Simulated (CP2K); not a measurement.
**AlBNH4F (SMILES [NH2][AlH][BH]F) at 3 levels**

Wanted: a comparison of 3 runs (PBE/TZV2P-MOLOPT-PBE-GTH, PBE0/TZV2P-MOLOPT-PBE0-GTH, revPBE-D3(BJ)/TZV2P-MOLOPT-PBE-GTH) of AlBNH4F. 

The results are computed with CP2K 2026.2.

## (1) The structure to begin with

AlBNH4F has 8 atoms, charge 0, and is taken as a singlet. As SMILES, `[NH2][AlH][BH]F`. The shape is that of a PBE0-D4/def2-TZVP optimisation. This is one conformer, not always the lowest.

Bond lengths: N1–Al2 1.770 Å, Al2–B3 2.169 Å, B3–F4 1.330 Å, N1–H5 1.008 Å, N1–H6 1.008 Å, Al2–H7 1.590 Å, B3–H8 1.208 Å. Angles: N1–Al2–B3 116.8°, Al2–B3–F4 118.5°, N1–Al2–H7 116.9°, B3–Al2–H7 126.3°, Al2–N1–H5 125.6°, Al2–N1–H6 124.3°, Al2–B3–H8 127.4°, F4–B3–H8 114.1°, H5–N1–H6 110.2°.

## (2) The energy at PBE/TZV2P-MOLOPT-PBE-GTH (core potential) (run 1)

File qs.inp:

```
&GLOBAL
 PROJECT qs
 RUN_TYPE ENERGY
 PRINT_LEVEL MEDIUM
&END GLOBAL

&FORCE_EVAL
 METHOD Quickstep
 &DFT
  BASIS_SET_FILE_NAME BASIS_MOLOPT_UZH
  POTENTIAL_FILE_NAME POTENTIAL_UZH
  ! Quickstep
  &QS
   METHOD GPW
   EPS_DEFAULT 1.0E-10
  &END QS
  &MGRID
   CUTOFF 400
   REL_CUTOFF 50
   NGRIDS 4
  &END MGRID
  ! no periodic images
  &POISSON
   PERIODIC NONE
   POISSON_SOLVER WAVELET
  &END POISSON
  ! SCF settings
  &SCF
   SCF_GUESS ATOMIC
   EPS_SCF 1.0E-06
   MAX_SCF 150
   ADDED_MOS 3
   &DIAGONALIZATION
    ALGORITHM STANDARD
   &END DIAGONALIZATION
   &MIXING
    METHOD BROYDEN_MIXING
    ALPHA 0.4
    NBUFFER 4
   &END MIXING
  &END SCF
  ! functional
  &XC
   &XC_FUNCTIONAL PBE
   &END XC_FUNCTIONAL
  &END XC
  ! extra output
  &PRINT
   &MOMENTS
    PERIODIC F
    REFERENCE COM
    MAX_MOMENT 1
   &END MOMENTS
   &MO ON
    ENERGIES T
    OCCUPATION_NUMBERS T
    NDIGITS 6
    &EACH
     QS_SCF 0
    &END EACH
    ADD_LAST NUMERIC
   &END MO
   &HIRSHFELD OFF
   &END HIRSHFELD
  &END PRINT
 &END DFT
 &SUBSYS
  ! box in angstrom
  &CELL
   ABC 14.3 14.3 14.3
   PERIODIC NONE
  &END CELL
  &COORD
   N      6.045750     8.464850     7.192750
   Al     7.439050     7.474050     7.651650
   B      7.904650     5.788250     6.368750
   F      7.102750     5.533850     5.339150
   H      5.715150     9.276950     7.689050
   H      5.466150     8.290350     6.386950
   H      8.230050     7.906350     8.960850
   H      8.833850     5.023050     6.472250
  &END COORD
  &KIND N
   BASIS_SET TZV2P-MOLOPT-PBE-GTH-q5
   POTENTIAL GTH-PBE-q5
  &END KIND
  &KIND Al
   BASIS_SET TZV2P-MOLOPT-PBE-GTH-q3
   POTENTIAL GTH-PBE-q3
  &END KIND
  &KIND B
   BASIS_SET TZV2P-MOLOPT-PBE-GTH-q3
   POTENTIAL GTH-PBE-q3
  &END KIND
  &KIND F
   BASIS_SET TZV2P-MOLOPT-PBE-GTH-q7
   POTENTIAL GTH-PBE-q7
  &END KIND
  &KIND H
   BASIS_SET TZV2P-MOLOPT-PBE-GTH-q1
   POTENTIAL GTH-PBE-q1
  &END KIND
 &END SUBSYS
&END FORCE_EVAL
```

Launch:

```sh
$ OMP_NUM_THREADS=1 cp2k.psmp -i qs.inp > qs.out 2>&1
```

Standard output:

```text
CP2K| version string:                                       CP2K version 2026.2
[...]
 GLOBAL| Method name                                                        CP2K
[...]
 GLOBAL| Run type                                                         ENERGY
[...]
 DFT| Spin restricted Kohn-Sham (RKS) calculation                            RKS
 DFT| Multiplicity                                                             1
[...]
 DFT| Charge                                                                   0
[...]
 FUNCTIONAL| PBE:
 QS| Method:                                                                 GPW
[...]
 QS| Density cutoff [a.u.]:                                                200.0
[...]
 QS| Relative density cutoff [a.u.]:                                        25.0
[...]
                             - Atoms:                                          8
[...]
                             - Spherical basis functions:                    172
[...]
 Number of electrons:                                                         22
[...]
     1 NoMix/Diag. 0.40E+00    6.4     1.48813912       -41.0206150399 -4.10E+01
[...]
    28 Broy./Diag. 0.40E+00    6.3     0.00000027       -41.4628613838  1.38E-06
  *** SCF run converged in    28 steps ***
[...]
  Overlap energy of the core charge distribution:               0.00000222297878
  Self energy of the core charge distribution:               -106.52217973271908
  Core Hamiltonian energy:                                     30.64434876977370
  Hartree energy:                                              44.85679006711015
  Exchange-correlation energy:                                -10.44182271099265
  Total energy:                                               -41.46286138384910
[...]
 ENERGY| Total FORCE_EVAL ( QS ) energy [hartree]            -41.462861383849102
[...]
```

Wall time 3 min (1 thread of Arm Neoverse V1, shared host); peak memory 3 GiB.

## (3) A single-point energy at PBE0/TZV2P-MOLOPT-PBE0-GTH (core potential) (run 2)

File mol.inp:

```
&GLOBAL
  PROJECT mol
  RUN_TYPE ENERGY
  PRINT_LEVEL MEDIUM
&END GLOBAL

&FORCE_EVAL
  METHOD QUICKSTEP
  &DFT
    BASIS_SET_FILE_NAME BASIS_MOLOPT_UZH
    BASIS_SET_FILE_NAME BASIS_ADMM_UZH
    POTENTIAL_FILE_NAME POTENTIAL_UZH
    # Quickstep
    &QS
      METHOD GPW
      EPS_DEFAULT 1.0E-10
    &END QS
    &MGRID
      CUTOFF 400
      REL_CUTOFF 50
      NGRIDS 4
    &END MGRID
    &POISSON
      PERIODIC NONE
      POISSON_SOLVER WAVELET
    &END POISSON
    # self-consistent field
    &SCF
      SCF_GUESS ATOMIC
      EPS_SCF 1.0E-06
      MAX_SCF 80
      ADDED_MOS 10
      &DIAGONALIZATION
        ALGORITHM STANDARD
      &END DIAGONALIZATION
      &MIXING
        METHOD DIRECT_P_MIXING
        ALPHA 0.4
      &END MIXING
    &END SCF
    &XC
      &XC_FUNCTIONAL
        &PBE
          SCALE_X 0.75
          SCALE_C 1.0
        &END PBE
      &END XC_FUNCTIONAL
      &HF
        FRACTION 0.25
        &SCREENING
          EPS_SCHWARZ 1.0E-09
        &END SCREENING
        &MEMORY
          MAX_MEMORY 1050
        &END MEMORY
      &END HF
    &END XC
    &AUXILIARY_DENSITY_MATRIX_METHOD
      ADMM_TYPE ADMMS
      EXCH_CORRECTION_FUNC PBEX
    &END AUXILIARY_DENSITY_MATRIX_METHOD
    # extra output
    &PRINT
      &MOMENTS
        PERIODIC F
        REFERENCE COM
        MAX_MOMENT 1
      &END MOMENTS
      &MO ON
        ENERGIES T
        OCCUPATION_NUMBERS T
        NDIGITS 6
        &EACH
          QS_SCF 0
        &END EACH
        ADD_LAST NUMERIC
      &END MO
      &HIRSHFELD OFF
      &END HIRSHFELD
    &END PRINT
  &END DFT
  # structure
  &SUBSYS
    &CELL
      ABC 14.3 14.3 14.3
      PERIODIC NONE
    &END CELL
    &COORD
      UNIT bohr
      N     -1.9556776     2.3394809     0.3365602
      Al     0.6772778     0.4671403     1.2037555
      B      1.5571343    -2.7185600    -1.2205741
      F      0.0417629    -3.1993063    -3.1662361
      H     -2.5804210     3.8741275     1.2744313
      H     -3.0509628     2.0097237    -1.1861811
      H      2.1720512     1.2840689     3.6777850
      H      3.3130678    -4.1645784    -1.0249874
    &END COORD
    &TOPOLOGY
      &CENTER_COORDINATES
      &END CENTER_COORDINATES
    &END TOPOLOGY
    &KIND N
      BASIS_SET ORB TZV2P-MOLOPT-PBE0-GTH-q5
      BASIS_SET AUX_FIT admm-tzp-q5
      POTENTIAL GTH-PBE0-q5
    &END KIND
    &KIND Al
      BASIS_SET ORB TZV2P-MOLOPT-PBE0-GTH-q3
      BASIS_SET AUX_FIT admm-tzp-q3
      POTENTIAL GTH-PBE0-q3
    &END KIND
    &KIND B
      BASIS_SET ORB TZV2P-MOLOPT-PBE0-GTH-q3
      BASIS_SET AUX_FIT admm-tzp-q3
      POTENTIAL GTH-PBE0-q3
    &END KIND
    &KIND F
      BASIS_SET ORB TZV2P-MOLOPT-PBE0-GTH-q7
      BASIS_SET AUX_FIT admm-tzp-q7
      POTENTIAL GTH-PBE0-q7
    &END KIND
    &KIND H
      BASIS_SET ORB TZV2P-MOLOPT-PBE0-GTH-q1
      BASIS_SET AUX_FIT admm-tzp-q1
      POTENTIAL GTH-PBE0-q1
    &END KIND
  &END SUBSYS
&END FORCE_EVAL
```

Launch:

```sh
$ OMP_NUM_THREADS=1 cp2k.psmp mol.inp > mol.out
```

Standard output:

```text
CP2K| version string:                                       CP2K version 2026.2
[...]
 GLOBAL| Method name                                                        CP2K
[...]
 GLOBAL| Run type                                                         ENERGY
[...]
 DFT| Spin restricted Kohn-Sham (RKS) calculation                            RKS
 DFT| Multiplicity                                                             1
[...]
 DFT| Charge                                                                   0
[...]
 FUNCTIONAL| PBE:
 QS| Method:                                                                 GPW
[...]
 QS| Density cutoff [a.u.]:                                                200.0
[...]
 QS| Relative density cutoff [a.u.]:                                        25.0
[...]
                             - Atoms:                                          8
[...]
                             - Spherical basis functions:                    172
[...]
 Number of electrons:                                                         22
[...]
     1 P_Mix/Diag. 0.40E+00   12.4     1.69575562       -39.2035609165 -3.92E+01
[...]
  *** SCF run converged in    16 steps ***
[...]
  Overlap energy of the core charge distribution:               0.00000094404978
  Self energy of the core charge distribution:               -107.88187147864224
  Core Hamiltonian energy:                                     30.66178992479090
  Hartree energy:                                              46.22153795625636
  Exchange-correlation energy:                                 -8.01060070596176
  Hartree-Fock Exchange energy:                                -2.40747203132714
  Total energy:                                               -41.41661539083409
[...]
 ENERGY| Total FORCE_EVAL ( QS ) energy [hartree]            -41.416615390834089
[...]
```

Run time: 2.5 min. Hardware: 1 thread of Arm Neoverse V1, shared host; peak memory 2.3 GiB.

## (4) The energy at revPBE-D3(BJ)/TZV2P-MOLOPT-PBE-GTH (core potential) (run 3)

File run.inp:

```
&GLOBAL
  PROJECT run
  RUN_TYPE ENERGY
  PRINT_LEVEL MEDIUM
&END GLOBAL

&FORCE_EVAL
  METHOD QUICKSTEP
  &DFT
    BASIS_SET_FILE_NAME BASIS_MOLOPT_UZH
    POTENTIAL_FILE_NAME POTENTIAL_UZH
    CHARGE 0
    MULTIPLICITY 1
    &QS
      METHOD GPW
      EPS_DEFAULT 1.0E-10
    &END QS
    &MGRID
      CUTOFF 400
      REL_CUTOFF 50
      NGRIDS 4
    &END MGRID
    &POISSON
      PERIODIC NONE
      POISSON_SOLVER WAVELET
    &END POISSON
    &SCF
      SCF_GUESS ATOMIC
      EPS_SCF 1.0E-06
      MAX_SCF 100
      ADDED_MOS 3
      &DIAGONALIZATION
        ALGORITHM STANDARD
      &END DIAGONALIZATION
      &MIXING
        METHOD PULAY_MIXING
        ALPHA 0.2
        NBUFFER 8
      &END MIXING
    &END SCF
    &XC
      &XC_FUNCTIONAL
        &PBE
          PARAMETRIZATION REVPBE
        &END PBE
      &END XC_FUNCTIONAL
      &VDW_POTENTIAL
        POTENTIAL_TYPE PAIR_POTENTIAL
        &PAIR_POTENTIAL
          TYPE DFTD3(BJ)
          PARAMETER_FILE_NAME dftd3.dat
          REFERENCE_FUNCTIONAL revPBE
          R_CUTOFF 15
        &END PAIR_POTENTIAL
      &END VDW_POTENTIAL
    &END XC
    &PRINT
      &MOMENTS
        PERIODIC F
        REFERENCE COM
        MAX_MOMENT 1
      &END MOMENTS
      &MO ON
        ENERGIES T
        OCCUPATION_NUMBERS T
        NDIGITS 6
        &EACH
          QS_SCF 0
        &END EACH
        ADD_LAST NUMERIC
      &END MO
      &HIRSHFELD OFF
      &END HIRSHFELD
    &END PRINT
  &END DFT
  &SUBSYS
    &CELL
      ABC [angstrom] 14.3 14.3 14.3
      PERIODIC NONE
    &END CELL
    &COORD
      UNIT bohr
      N     -1.9556776     2.3394809     0.3365602
      Al     0.6772778     0.4671403     1.2037555
      B      1.5571343    -2.7185600    -1.2205741
      F      0.0417629    -3.1993063    -3.1662361
      H     -2.5804210     3.8741275     1.2744313
      H     -3.0509628     2.0097237    -1.1861811
      H      2.1720512     1.2840689     3.6777850
      H      3.3130678    -4.1645784    -1.0249874
    &END COORD
    &TOPOLOGY
      &CENTER_COORDINATES
      &END CENTER_COORDINATES
    &END TOPOLOGY
    &KIND N
      BASIS_SET TZV2P-MOLOPT-PBE-GTH-q5
      POTENTIAL GTH-PBE-q5
    &END KIND
    &KIND Al
      BASIS_SET TZV2P-MOLOPT-PBE-GTH-q3
      POTENTIAL GTH-PBE-q3
    &END KIND
    &KIND B
      BASIS_SET TZV2P-MOLOPT-PBE-GTH-q3
      POTENTIAL GTH-PBE-q3
    &END KIND
    &KIND F
      BASIS_SET TZV2P-MOLOPT-PBE-GTH-q7
      POTENTIAL GTH-PBE-q7
    &END KIND
    &KIND H
      BASIS_SET TZV2P-MOLOPT-PBE-GTH-q1
      POTENTIAL GTH-PBE-q1
    &END KIND
  &END SUBSYS
&END FORCE_EVAL
```

Launch:

```sh
$ OMP_NUM_THREADS=1 cp2k.psmp -i run.inp -o run.out
```

Standard output:

```text
CP2K| version string:                                       CP2K version 2026.2
[...]
 GLOBAL| Method name                                                        CP2K
[...]
 GLOBAL| Run type                                                         ENERGY
[...]
 DFT| Spin restricted Kohn-Sham (RKS) calculation                            RKS
 DFT| Multiplicity                                                             1
[...]
 DFT| Charge                                                                   0
[...]
 FUNCTIONAL| PBE:
[...]
 QS| Method:                                                                 GPW
[...]
 QS| Density cutoff [a.u.]:                                                200.0
[...]
 QS| Relative density cutoff [a.u.]:                                        25.0
[...]
                             - Atoms:                                          8
[...]
                             - Spherical basis functions:                    172
[...]
 Number of electrons:                                                         22
[...]
     1 NoMix/Diag. 0.20E+00    6.6     1.48570899       -41.0799927236 -4.11E+01
[...]
  *** SCF run converged in    21 steps ***
[...]
  Overlap energy of the core charge distribution:               0.00000222297956
  Self energy of the core charge distribution:               -106.52217973271908
  Core Hamiltonian energy:                                     30.70295888705136
  Hartree energy:                                              44.81488375043050
  Exchange-correlation energy:                                -10.51659664885825
  Dispersion energy:                                           -0.01012234296687
  Total energy:                                               -41.53105386408279
[...]
 ENERGY| Total FORCE_EVAL ( QS ) energy [hartree]            -41.531053864082786
[...]
```

It took 2.3 min on 1 thread of Arm Neoverse V1, shared host; peak memory 3.5 GiB.

## (5) All runs side by side

```csv
run,level,core potential,iteration cap,energy (Eh),dipole moment (D),HOMO energy (eV),LUMO energy (eV),wall time
1,PBE/TZV2P-MOLOPT-PBE-GTH (core potential),GTH-PBE,150,-41.462861,0.94,-5.99,-2.97,3 min
2,PBE0/TZV2P-MOLOPT-PBE0-GTH (core potential),GTH-PBE0,80,-41.416615,0.80,-7.26,-2.11,2.5 min
3,revPBE-D3(BJ)/TZV2P-MOLOPT-PBE-GTH (core potential),GTH-PBE,100,-41.531054,0.94,-5.96,-2.88,2.3 min
```

## (6) Results

| quantity | value |
| --- | --- |
| run 3: total energy | -41.53105 Eh |
| run 3: dipole moment | 0.94 D |
| run 3: HOMO energy | -5.96 eV |
| run 3: LUMO energy | -2.88 eV |
| run 3: HOMO–LUMO gap | 3.08 eV |
| run 3: dispersion energy | -26.58 kJ/mol |

What this shows: The dipole moment (its size) runs from 0.80 D (PBE0/TZV2P-MOLOPT-PBE0-GTH) to 0.94 D (revPBE-D3(BJ)/TZV2P-MOLOPT-PBE-GTH). The two ends differ in method and basis. The HOMO–LUMO gap runs from 3.02 eV (PBE/TZV2P-MOLOPT-PBE-GTH) to 5.15 eV (PBE0/TZV2P-MOLOPT-PBE0-GTH). Totals of different functionals can't be ranked against each other. All runs together took 7.8 min, the longest 3 min.
